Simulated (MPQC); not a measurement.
**SnF2 (SMILES [F][Sn][F]) in MPQC**

Wanted: the energy of SnF2.

The results are computed with MPQC 2.3.1.

3 further runs of the same task are left out: 2 that didn't finish, 1 set aside as unsound or not needed.

### 1 The molecule

SnF2: 3 atoms, total charge 0, spin state singlet. SMILES: `[F][Sn][F]`. Geometry: a GFN2-xTB relaxation, a rough one for these elements and not checked as a minimum.

Bond lengths: F1–Sn2 2.077 Å, Sn2–F3 2.077 Å. Angles: F1–Sn2–F3 102.7°.

### 2 The run

job.in reads:

```
molecule<Molecule>: (
    symmetry = c1
    unit = bohr
    { atoms geometry } = {
        F  [ -2.72672362 0.76911853 -1.42564718 ]
        Sn [ 0.62755915 1.42290708 0.50436790 ]
        F  [ 2.09918337 -2.19202561 0.92129818 ]
    }
)
basis<GaussianBasisSet>: (
    name = "3-2G"
    molecule = $:molecule
    basisdir = "."
    puream = yes
)
mpqc: (
    checkpoint = no
    savestate = no
    restart = no
    do_energy = yes
    do_gradient = no
    optimize = no
    mole<UKS>: (
        molecule = $:molecule
        basis = $:basis
        total_charge = 0
        multiplicity = 1
        memory = 1000000000
        print_evals = yes
        maxiter = 52
        functional<StdDenFunctional>: ( name = "SVWN1RPA" )
        integrator<RadialAngularIntegrator>: ( grid = coarse )
    )
)
```

Started as:

```bash
$ mpqc -o job.out job.in
```

Output:

```text
MPQC: Massively Parallel Quantum Chemistry
                                   Version 2.3.1

  Using IntegralV3 by default for molecular integrals evaluation

  GaussianBasisSet::count_shells_ couldn't find ":basis:fluorine:3-2G":
  PrefixKeyVal: error: "The keyword was not found."
    prefix:
      "basis"
    keyval:
    ParsedKeyVal: error: "The keyword was not found."
ERROR: EXCEPTION RAISED:
GaussianBasisSet::count_shells_ -- couldn't find the basis set
terminate called after throwing an instance of 'std::runtime_error'
```

It took 0.08 s on 1 thread of Arm Neoverse V2, shared host.

### 3 Diagnosis

The input was rejected.

The telling line is `GaussianBasisSet::count_shells_ -- couldn't find the basis set`. The fault: the input names a basis that the program doesn't know. To mend it: basis set 3-21G in place of 3-2G.
